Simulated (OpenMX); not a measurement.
Runs of OpenMX 3.8.5 on CuF. The structure is tetragonal, space group P4/mmm (No. 123). The conventional cell has a = 2.520 Å, b = 2.520 Å, c = 3.417 Å, α = 90.00°, β = 90.00°, γ = 90.00°. Around Cu (site symmetry 4/mmm) lie 8 F at 2.47 Å and 4 Cu at 2.52 Å. F (site symmetry 4/mmm) is surrounded by 8 Cu at 2.47 Å and 4 F at 2.52 Å. The cell was built by a generator and needn't be a form met in nature.

```csv
cell,pressure (GPa)
"P4/mmm, 10.85 Å³/atom",1.7
"P4/mmm, 9.61 Å³/atom",(b)
"P4/mmm, 10.02 Å³/atom",12.1
"P4/mmm, 10.43 Å³/atom",6.3
"P4/mmm, 11.28 Å³/atom",(a)
```

Alike in all rows: task band structure; level PBE; potentials or basis OpenMX 2013 PBE set, Cu6.0H-s3p2d2, F6.0-s2p2d1, grid cutoff 500 Ry; no spin polarisation; k mesh 9 × 9 × 7; smearing fermi-dirac 0.05 eV.

Task: Estimate the missing entries.

Result: (a) -2.1; (b) 19.3.

Caveats: the basis of atomic orbitals isn't converged, which shifts pressures, moduli and gaps; the run has no spin polarisation.

Run times: 5 timed runs behind this (PBE band structure; inputs of 2 atoms) took 67 to 85 s of wall time each (median 70 s), on one thread of Arm Neoverse V1. Launch command: `openmx CuF.dat -nt 1 > CuF.std`. The hosts were shared, so the times are rough.
